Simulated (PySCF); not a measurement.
**C₅H₄FS+: runs on many settings**

Which settings matter for C₅H₄FS+ (`Fc1cccc[s+]1`)?

Programs: PySCF 2.14.0, with density-fitted response routines of our own. Each step states its level of theory. These are calculated values for one molecule, in the gas phase or a continuum, unless marked as measured. Atoms count from 0, in the outputs and in this text.

## (1) Starting geometry

11 atoms, charge 1, multiplicity 1; geometry from: GFN2-xTB.

Bonds of the start (Å): F0–C1 1.31, C1–C2 1.38, C2–C3 1.39, C3–C4 1.40, C4–C5 1.37, C5–S6 1.70, S6–C1 1.71, C2–H7 1.08, C3–H8 1.08, C4–H9 1.08, C5–H10 1.08.

## (2) Indirect couplings: PBE0/ANO-RCC-VDZP

What the job is given:

```
{"job": {"kind": "j", "xc": "PBE0", "basis": "ANO-RCC-VDZP"}, "charge": 1, "multiplicity": 1}
F      2.714126    -0.916642     0.094443
C      1.446097    -0.583297     0.053090
C      1.075557     0.741341    -0.014405
C     -0.254482     1.133381    -0.059803
C     -1.311067     0.221679    -0.038455
C     -1.128709    -1.134946     0.026621
S      0.374449    -1.919639     0.090654
H      1.865367     1.481756    -0.031002
H     -0.478337     2.189154    -0.113744
H     -2.323717     0.599724    -0.074460
H     -1.973857    -1.809839     0.041096
```

With the program's defaults for keys left out, this is: PBE0/ANO-RCC-VDZP indirect spin-spin coupling, non-relativistic, gas phase.

Run with:

```
$ OMP_NUM_THREADS=1 python probes_run.py task.json out
```

This one command runs all jobs of the session in turn.

The log of the run:

```text
coarse grid: 10624 points
cycle   1  E = -689.9791093665  dE =  1.647e+00  |g| = 5.318e-01  |ddm| = 4.908e+00
cycle   2  E = -689.8611210520  dE =  1.180e-01  |g| = 9.090e-01  |ddm| = 1.230e+00
cycle   3  E = -690.0438545053  dE = -1.827e-01  |g| = 7.403e-02  |ddm| = 8.244e-01
cycle   4  E = -690.0444974374  dE = -6.429e-04  |g| = 6.016e-02  |ddm| = 1.447e-01
cycle   5  E = -690.0454780227  dE = -9.806e-04  |g| = 1.141e-02  |ddm| = 6.945e-02
cycle   6  E = -690.0454994082  dE = -2.139e-05  |g| = 5.253e-03  |ddm| = 1.516e-02
cycle   7  E = -690.0455066917  dE = -7.283e-06  |g| = 1.020e-03  |ddm| = 6.030e-03
final grid: 100880 points
cycle   8  E = -690.0436795455  dE = -2.598e-05  |g| = 7.584e-03  |ddm| = 3.342e-02
cycle   9  E = -690.0436606577  dE =  1.889e-05  |g| = 1.098e-02  |ddm| = 2.020e-02
cycle  10  E = -690.0436952588  dE = -3.460e-05  |g| = 1.013e-03  |ddm| = 1.317e-02
cycle  11  E = -690.0436955447  dE = -2.859e-07  |g| = 4.562e-04  |ddm| = 1.694e-03
cycle  12  E = -690.0436956001  dE = -5.545e-08  |g| = 7.291e-05  |ddm| = 5.227e-04
cycle  13  E = -690.0436956012  dE = -1.032e-09  |g| = 4.182e-05  |ddm| = 1.142e-04
cycle  14  E = -690.0436956016  dE = -4.104e-10  |g| = 1.331e-05  |ddm| = 5.159e-05
converged SCF energy = -690.0436956016

Indirect spin-spin couplings (Hz)
  i      j    bonds     total        FC       PSO       DSO        SD
  0 F    1 C    1   -236.164  -174.422   -54.423     1.021    -8.340
  0 F    2 C    2     14.961    27.225   -16.910    -0.121     4.767
  0 F    3 C    3     11.952     2.291     8.442    -0.340     1.558
  0 F    4 C    4      6.718     1.933     0.695    -0.313     4.404
  0 F    5 C    3     -3.498     4.114    -7.499    -0.404     0.291
  0 F    6 S    2     19.217    42.890   -28.093    -0.027     4.448
  0 F    7 H    3     15.574    19.010    -2.664     0.009    -0.781
  0 F    8 H    4      5.368     4.906     2.048    -1.364    -0.222
  0 F    9 H    5     -1.261     0.263     0.324    -1.444    -0.404
  0 F   10 H    4     10.770    12.160     0.093    -1.708     0.225
  1 C    2 C    1    200.560   206.723    -6.500     0.338         -
  1 C    3 C    2     -2.420    -2.925     0.466     0.039         -
  1 C    4 C    3      5.092     4.657     0.390     0.045         -
  1 C    5 C    2     -2.810    -2.039    -0.811     0.039         -
  1 C    6 S    1    -14.609    -5.623    -9.050     0.065         -
  1 C    7 H    2     -2.367    -1.410    -0.865    -0.092         -
  1 C    8 H    3     14.483    14.548     0.305    -0.370         -
  1 C    9 H    4     -2.233    -2.198     0.285    -0.319         -
  1 C   10 H    3     12.266    12.653     0.064    -0.451         -
  2 C    3 C    1    161.518   168.318    -7.040     0.241         -
  2 C    4 C    2     -3.214    -3.562     0.354    -0.006         -
  2 C    5 C    3      3.082     2.859     0.210     0.012         -
  2 C    6 S    2     -2.518    -2.351    -0.160    -0.007         -
  2 C    7 H    1    156.168   155.276    -0.052     0.944         -
  2 C    8 H    2      5.050     6.277    -0.946    -0.281         -
  2 C    9 H    3     10.121    10.295     0.293    -0.466         -
  2 C   10 H    4     -1.931    -1.725     0.213    -0.419         -
  3 C    4 C    1    148.786   155.016    -6.460     0.230         -
  3 C    5 C    2     -4.720    -5.487     0.773    -0.006         -
  3 C    6 S    3      2.681     2.396     0.291    -0.005         -
  3 C    7 H    2      1.948     3.286    -1.022    -0.316         -
  3 C    8 H    1    150.465   150.175    -0.491     0.780         -
  3 C    9 H    2      4.116     5.348    -0.917    -0.315         -
  3 C   10 H    3     10.783    10.940     0.326    -0.482         -
  4 C    5 C    1    180.516   187.726    -7.455     0.245         -
  4 C    6 S    2     -4.155    -3.510    -0.637    -0.008         -
  4 C    7 H    3      9.562     9.743     0.287    -0.468         -
  4 C    8 H    2      4.714     5.878    -0.855    -0.309         -
  4 C    9 H    1    152.791   152.019    -0.064     0.836         -
  4 C   10 H    2      2.116     3.371    -0.926    -0.329         -
  5 C    6 S    1    -17.430    -8.840    -8.635     0.045         -
  5 C    7 H    4     -0.899    -0.847     0.348    -0.400         -
  5 C    8 H    3     12.167    12.237     0.396    -0.467         -
  5 C    9 H    2      8.656     9.910    -0.969    -0.286         -
  5 C   10 H    1    165.701   165.117    -0.326     0.910         -
  6 S    7 H    3      0.633     0.876    -0.108    -0.135         -
  6 S    8 H    4     -1.703    -1.456    -0.128    -0.120         -
  6 S    9 H    3      3.254     3.621    -0.237    -0.130         -
  6 S   10 H    2     16.175    17.777    -1.538    -0.063         -
  7 H    8 H    3      9.946     9.955     0.270    -0.279         -
  7 H    9 H    4     -0.453     0.009     1.301    -1.763         -
  7 H   10 H    5      0.256     0.840     1.254    -1.838         -
  8 H    9 H    3      8.254     8.254     0.312    -0.313         -
  8 H   10 H    4      0.854     1.323     1.321    -1.791         -
  9 H   10 H    3      9.275     9.228     0.334    -0.286         -
```

Run time: 13 s. Hardware: 1 thread of Intel Xeon 6975P-C, shared host; peak memory 0.72 GiB.

The basis is not made for couplings: without tight functions at the nuclei these values are rough.

Beyond four bonds or across contacts, the largest of 1 Hz or more: F0–H9 -1.3 Hz.

Couplings of 1 Hz or more over one to four bonds, nine at most for each number (isotopes 13C, 19F, 1H, 33S):

```
  pair  bonds  J (Hz)  Fermi contact (Hz)  dihedral (°)
 F0–C1      1  -236.2              -174.4             –
 C1–C2      1   200.6               206.7             –
 C4–C5      1   180.5               187.7             –
C5–H10      1   165.7               165.1             –
 C2–C3      1   161.5               168.3             –
 C2–H7      1   156.2               155.3             –
 C4–H9      1   152.8               152.0             –
 C3–H8      1   150.5               150.2             –
 C3–C4      1   148.8               155.0             –
 F0–S6      2    19.2                42.9             –
S6–H10      2    16.2                17.8             –
 F0–C2      2    15.0                27.2             –
 C5–H9      2     8.7                 9.9             –
 C2–H8      2     5.0                 6.3             –
 C3–C5      2    -4.7                -5.5             –
 C4–H8      2     4.7                 5.9             –
 C4–S6      2    -4.2                -3.5             –
 C3–H9      2     4.1                 5.3             –
 F0–H7      3    15.6                19.0             0
 C1–H8      3    14.5                14.5          -180
C1–H10      3    12.3                12.7          -180
 C5–H8      3    12.2                12.2           180
 F0–C3      3    12.0                 2.3           180
C3–H10      3    10.8                10.9          -180
 C2–H9      3    10.1                10.3           180
 H7–H8      3     9.9                10.0             0
 C4–H7      3     9.6                 9.7          -180
F0–H10      4    10.8                12.2             –
 F0–C4      4     6.7                 1.9             –
 F0–H8      4     5.4                 4.9             –
 C1–H9      4    -2.2                -2.2             –
C2–H10      4    -1.9                -1.7             –
 S6–H8      4    -1.7                -1.5             –
```

The spin-dipole term was solved for some atoms only; pairs without it lack that part.

The response was solved for the nuclei of C, F, H alone, so couplings that need other nuclei can be missing.

Quadrupole couplings from the field gradients of the same density:

```
atom  isotope  eQq/h (MHz)     η
  S6      33S        -24.5  0.16
```

## (3) Indirect couplings: B97-D/def2-SVP

Same as in step 2 but for these lines:

```diff
@@ -1,2 +1,2 @@
-{"job": {"kind": "j", "xc": "PBE0", "basis": "ANO-RCC-VDZP"}, "charge": 1, "multiplicity": 1}
+{"job": {"kind": "j", "xc": "B97-D", "basis": "def2-SVP"}, "charge": 1, "multiplicity": 1}
 F      2.714126    -0.916642     0.094443
```

With the program's defaults for keys left out, this is: B97-D/def2-SVP indirect spin-spin coupling, non-relativistic, gas phase.

The log of the run:

```text
coarse grid: 10624 points
cycle   1  E = -689.9947638414  dE =  1.305e+00  |g| = 6.069e-01  |ddm| = 4.096e+00
cycle   2  E = -689.6378843385  dE =  3.569e-01  |g| = 1.383e+00  |ddm| = 1.991e+00
cycle   3  E = -690.0695114514  dE = -4.316e-01  |g| = 1.307e-01  |ddm| = 1.477e+00
cycle   4  E = -690.0717091780  dE = -2.198e-03  |g| = 1.039e-01  |ddm| = 2.721e-01
cycle   5  E = -690.0747848790  dE = -3.076e-03  |g| = 2.392e-02  |ddm| = 1.327e-01
cycle   6  E = -690.0748914497  dE = -1.066e-04  |g| = 1.114e-02  |ddm| = 3.478e-02
cycle   7  E = -690.0749223618  dE = -3.091e-05  |g| = 4.294e-03  |ddm| = 1.486e-02
cycle   8  E = -690.0749279707  dE = -5.609e-06  |g| = 8.331e-04  |ddm| = 5.510e-03
final grid: 100880 points
cycle   9  E = -690.1526082309  dE =  3.490e-05  |g| = 2.301e-02  |ddm| = 4.253e-02
cycle  10  E = -690.1521891293  dE =  4.191e-04  |g| = 4.987e-02  |ddm| = 7.305e-02
cycle  11  E = -690.1527055472  dE = -5.164e-04  |g| = 4.755e-03  |ddm| = 5.531e-02
cycle  12  E = -690.1527128476  dE = -7.300e-06  |g| = 5.528e-04  |ddm| = 5.570e-03
cycle  13  E = -690.1527128908  dE = -4.313e-08  |g| = 3.628e-04  |ddm| = 1.141e-03
cycle  14  E = -690.1527129321  dE = -4.131e-08  |g| = 8.338e-05  |ddm| = 4.836e-04
cycle  15  E = -690.1527129339  dE = -1.831e-09  |g| = 3.518e-05  |ddm| = 1.157e-04
cycle  16  E = -690.1527129342  dE = -3.417e-10  |g| = 6.401e-06  |ddm| = 4.752e-05
converged SCF energy = -690.1527129342

Indirect spin-spin couplings (Hz)
  i      j    bonds     total        FC       PSO       DSO        SD
  0 F    1 C    1   -532.372  -484.277   -42.306     1.053    -6.841
  0 F    2 C    2     48.177    60.250   -15.689    -0.114     3.729
  0 F    3 C    3     22.863    12.478     8.113    -0.336     2.607
  0 F    4 C    4      7.249     2.947     0.798    -0.309     3.813
  0 F    5 C    3      2.975     9.556    -6.886    -0.398     0.704
  0 F    6 S    2     12.605    37.445   -28.438    -0.025     3.624
  0 F    7 H    3     15.899    19.481    -2.891     0.031    -0.722
  0 F    8 H    4      4.044     3.531     1.988    -1.350    -0.126
  0 F    9 H    5      0.479     2.058     0.348    -1.431    -0.496
  0 F   10 H    4      9.049    10.288     0.173    -1.693     0.281
  1 C    2 C    1    179.731   185.204    -5.808     0.335         -
  1 C    3 C    2     -4.037    -4.458     0.383     0.038         -
  1 C    4 C    3     18.921    18.561     0.315     0.045         -
  1 C    5 C    2     -7.026    -6.329    -0.738     0.041         -
  1 C    6 S    1    -17.344    -9.835    -7.574     0.065         -
  1 C    7 H    2     -5.552    -4.653    -0.807    -0.092         -
  1 C    8 H    3     11.243    11.340     0.273    -0.369         -
  1 C    9 H    4     -2.430    -2.383     0.271    -0.317         -
  1 C   10 H    3     11.339    11.722     0.064    -0.447         -
  2 C    3 C    1    149.747   155.846    -6.341     0.242         -
  2 C    4 C    2     -8.244    -8.548     0.309    -0.005         -
  2 C    5 C    3     13.518    13.329     0.176     0.013         -
  2 C    6 S    2     -1.135    -1.118    -0.010    -0.007         -
  2 C    7 H    1    241.657   240.901    -0.227     0.982         -
  2 C    8 H    2     -1.880    -0.735    -0.869    -0.276         -
  2 C    9 H    3      7.822     8.014     0.270    -0.463         -
  2 C   10 H    4     -2.348    -2.136     0.204    -0.416         -
  3 C    4 C    1    144.861   150.372    -5.742     0.232         -
  3 C    5 C    2     -7.324    -7.951     0.633    -0.006         -
  3 C    6 S    3      2.902     2.642     0.266    -0.005         -
  3 C    7 H    2     -5.271    -4.018    -0.942    -0.310         -
  3 C    8 H    1    240.295   240.073    -0.600     0.822         -
  3 C    9 H    2     -2.522    -1.385    -0.828    -0.309         -
  3 C   10 H    3      8.329     8.518     0.290    -0.479         -
  4 C    5 C    1    160.341   166.800    -6.702     0.243         -
  4 C    6 S    2     -2.851    -2.313    -0.530    -0.008         -
  4 C    7 H    3      7.519     7.720     0.264    -0.465         -
  4 C    8 H    2     -1.709    -0.634    -0.772    -0.303         -
  4 C    9 H    1    241.551   240.913    -0.234     0.873         -
  4 C   10 H    2     -4.246    -3.060    -0.862    -0.324         -
  5 C    6 S    1    -16.907    -9.716    -7.237     0.046         -
  5 C    7 H    4     -1.171    -1.098     0.323    -0.396         -
  5 C    8 H    3      9.461     9.577     0.349    -0.464         -
  5 C    9 H    2      3.664     4.817    -0.867    -0.286         -
  5 C   10 H    1    256.405   255.988    -0.525     0.942         -
  6 S    7 H    3      0.650     0.697     0.087    -0.135         -
  6 S    8 H    4     -0.782    -0.698     0.035    -0.119         -
  6 S    9 H    3      2.189     2.372    -0.054    -0.130         -
  6 S   10 H    2      8.196     9.547    -1.289    -0.062         -
  7 H    8 H    3      5.968     6.049     0.180    -0.262         -
  7 H    9 H    4     -0.551     0.017     1.182    -1.751         -
  7 H   10 H    5     -0.223     0.467     1.137    -1.826         -
  8 H    9 H    3      4.891     4.962     0.225    -0.297         -
  8 H   10 H    4      0.205     0.793     1.191    -1.779         -
  9 H   10 H    3      5.493     5.545     0.218    -0.271         -
```

Run time: 10 s. Hardware: 1 thread of Intel Xeon 6975P-C, shared host.

This basis has no tight s functions, so the Fermi-contact terms are rough.

Key values: J(F0,C1) -532.4 Hz, J(C5,H10) 256.4 Hz, J(C2,H7) 241.7 Hz.

## (4) Ultraviolet spectrum: wB97X/pcSseg-1

Same as in step 3 but for these lines:

```diff
@@ -1,2 +1,2 @@
-{"job": {"kind": "j", "xc": "B97-D", "basis": "def2-SVP"}, "charge": 1, "multiplicity": 1}
+{"job": {"kind": "uv", "xc": "wB97X", "basis": "pcSseg-1", "nstates": 12, "ntriplets": 5, "tda": false}, "charge": 1, "multiplicity": 1}
 F      2.714126    -0.916642     0.094443
```

Level: TDDFT wB97X/pcSseg-1, vertical, gas phase, core orbitals frozen in the response.

The log of the run:

```text
coarse grid: 10624 points
cycle   1  E = -690.3665846327  dE =  2.002e+00  |g| = 6.788e-01  |ddm| = 3.296e+00
cycle   2  E = -690.3896821155  dE = -2.310e-02  |g| = 7.259e-01  |ddm| = 1.027e+00
cycle   3  E = -690.4819289419  dE = -9.225e-02  |g| = 8.445e-02  |ddm| = 4.523e-01
cycle   4  E = -690.4831673753  dE = -1.238e-03  |g| = 3.096e-02  |ddm| = 1.034e-01
cycle   5  E = -690.4833941331  dE = -2.268e-04  |g| = 9.755e-03  |ddm| = 4.738e-02
cycle   6  E = -690.4834171544  dE = -2.302e-05  |g| = 2.269e-03  |ddm| = 1.329e-02
cycle   7  E = -690.4834195158  dE = -2.361e-06  |g| = 1.035e-03  |ddm| = 4.514e-03
final grid: 100880 points
cycle   8  E = -690.5399517086  dE = -1.091e-04  |g| = 5.914e-03  |ddm| = 4.027e-02
cycle   9  E = -690.5399536896  dE = -1.981e-06  |g| = 5.509e-03  |ddm| = 9.067e-03
cycle  10  E = -690.5399584019  dE = -4.712e-06  |g| = 7.014e-04  |ddm| = 3.706e-03
cycle  11  E = -690.5399585584  dE = -1.565e-07  |g| = 3.616e-04  |ddm| = 8.796e-04
cycle  12  E = -690.5399586037  dE = -4.531e-08  |g| = 1.085e-04  |ddm| = 4.564e-04
cycle  13  E = -690.5399586182  dE = -1.452e-08  |g| = 5.188e-05  |ddm| = 2.856e-04
cycle  14  E = -690.5399586216  dE = -3.430e-09  |g| = 2.172e-05  |ddm| = 1.862e-04
cycle  15  E = -690.5399586219  dE = -2.701e-10  |g| = 7.311e-06  |ddm| = 3.816e-05
converged SCF energy = -690.5399586219

Static polarisability (au): isotropic 60.997, principal 27.753 76.027 79.211

Singlet excitations
state   eV       nm        f      main configurations
  1   4.7297    262.1   0.09266   H->L 0.92
  2   5.6948    217.7   0.07867   H-1->L 0.82, H->L+1 0.15
  3   6.2137    199.5   0.00700   H-2->L 0.98
  4   6.8404    181.3   0.00021   H-3->L 0.97
  5   7.0431    176.0   0.41097   H->L+1 0.72, H-1->L 0.13, H-1->L+1 0.10
  6   7.3107    169.6   0.26490   H-1->L+1 0.78, H->L+1 0.10
  7   7.6857    161.3   0.00000   H->L+2 0.86, H-1->L+2 0.10
  8   7.8523    157.9   0.00089   H-2->L+1 0.74, H-6->L 0.10, H-5->L 0.09
  9   8.0268    154.5   0.00090   H-5->L 0.77, H-6->L 0.15
 10   8.1521    152.1   0.03678   H-4->L 0.95
 11   8.2288    150.7   0.00001   H-1->L+2 0.81, H->L+2 0.11
 12   8.5079    145.7   0.00004   H-6->L 0.68, H-2->L+1 0.18

Triplet excitations (Tamm-Dancoff, eV): 3.2944 3.8709 4.6104 5.7964 6.0127
```

Wall time 15 s (1 thread of Intel Xeon 6975P-C, shared host); peak memory 0.71 GiB.

The orbitals next to the gap, with their largest atomic shares:

```
orbital      eV                      atoms
 HOMO−3  -18.91  C4 22 %, S6 17 %, H9 14 %
 HOMO−2  -18.20  S6 36 %, C1 12 %, C2 10 %
 HOMO−1  -16.70  S6 40 %, C3 27 %, C2 20 %
   HOMO  -15.88  C4 25 %, C5 21 %, C1 20 %
   LUMO   -6.31  C3 29 %, S6 23 %, C5 21 %
 LUMO+1   -4.47  C4 27 %, C2 23 %, C1 22 %
 LUMO+2   -2.61  S6 56 %, C1 18 %, C5 14 %
```

With each of the 12 states as a Gaussian band of 0.4 eV half-width at 1/e, the curve within the window shown has maxima at 262 nm (ε 3,800), 218 nm (ε 3,200), 174 nm (ε 25,000) L/(mol cm). Beyond the last state computed it falls off for lack of states. The curve at chosen wavelengths:

nm, ε (L/mol/cm) and a bar:
```
      141        103 
      147        883 #
      154       1818 ##
      160       4326 #####
      166      14145 #################
      173      24484 ##############################
      179      19952 ########################
      186       8054 ##########
      192       2463 ###
      198       1091 #
      205       1696 ##
      211       2703 ###
      217       3243 ####
      224       2825 ###
      230       2062 ##
      236       1624 ##
      243       1908 ##
      249       2640 ###
      255       3381 ####
      262       3761 #####
      268       3530 ####
      275       2793 ###
      281       2028 ##
      287       1338 ##
      294        742 #
      300        415
```

Further results of this job:

```
           property  computed
polarisability (Å³)      9.04
 HOMO–LUMO gap (eV)      9.57
      −ε(HOMO) (eV)     15.88
```

[end of part 1 of 2]
